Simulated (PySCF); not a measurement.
# C4H4F2O: the cost of one run

The runs use PySCF 2.14.0, with density-fitted response routines of our own; the level of theory stands in each step. All values are computed, except where a source is named. Atoms count from 0, in the outputs and in this text.

## Step 1: Starting geometry

11 atoms, charge 0, multiplicity 1; geometry from: GFN2-xTB. The atoms were then displaced at random by about 0.01 Å, so the start is not that level's minimum.

Bonds of the start (Å): C0–O1 1.46, O1–C2 1.33, C2–C3 1.26, C3–F4 1.34, C3–C5 1.46, C5–F6 1.39, C5–C2 1.48, C0–H7 1.09, C0–H8 1.07, C0–H9 1.08, C5–H10 1.08.

## Step 2: Optimising the geometry at PBE0-D3(BJ)/def2-SVP

The job: settings as JSON, then the geometry in Å.

```
{"job": {"xc": "PBE0", "basis": "def2-SVP", "d3": "d3bj", "grid": 1, "shake": 0.01, "kind": "geom"}, "charge": 0, "multiplicity": 1}
C      1.838200    -0.175150    -0.280230
O      0.906790     0.936280    -0.159210
C     -0.381810     0.614280    -0.092180
C     -1.592390     0.933200     0.016300
F     -2.573420     1.845990     0.094370
C     -1.347570    -0.510420    -0.007280
F     -1.404570    -1.238570     1.180580
H      2.820050     0.256200    -0.067400
H      1.800460    -0.539520    -1.284310
H      1.571210    -0.950330     0.429610
H     -1.598840    -1.197780    -0.806000
```

The run is started by

```console
$ OMP_NUM_THREADS=1 python probes_run.py task.json out
```

This one command runs all jobs of the session in turn.

Q: Estimate the wall time and peak memory of this first job on 1 thread of Arm Neoverse V2, shared host.

About 46 s, with a peak of 0.49 GiB.
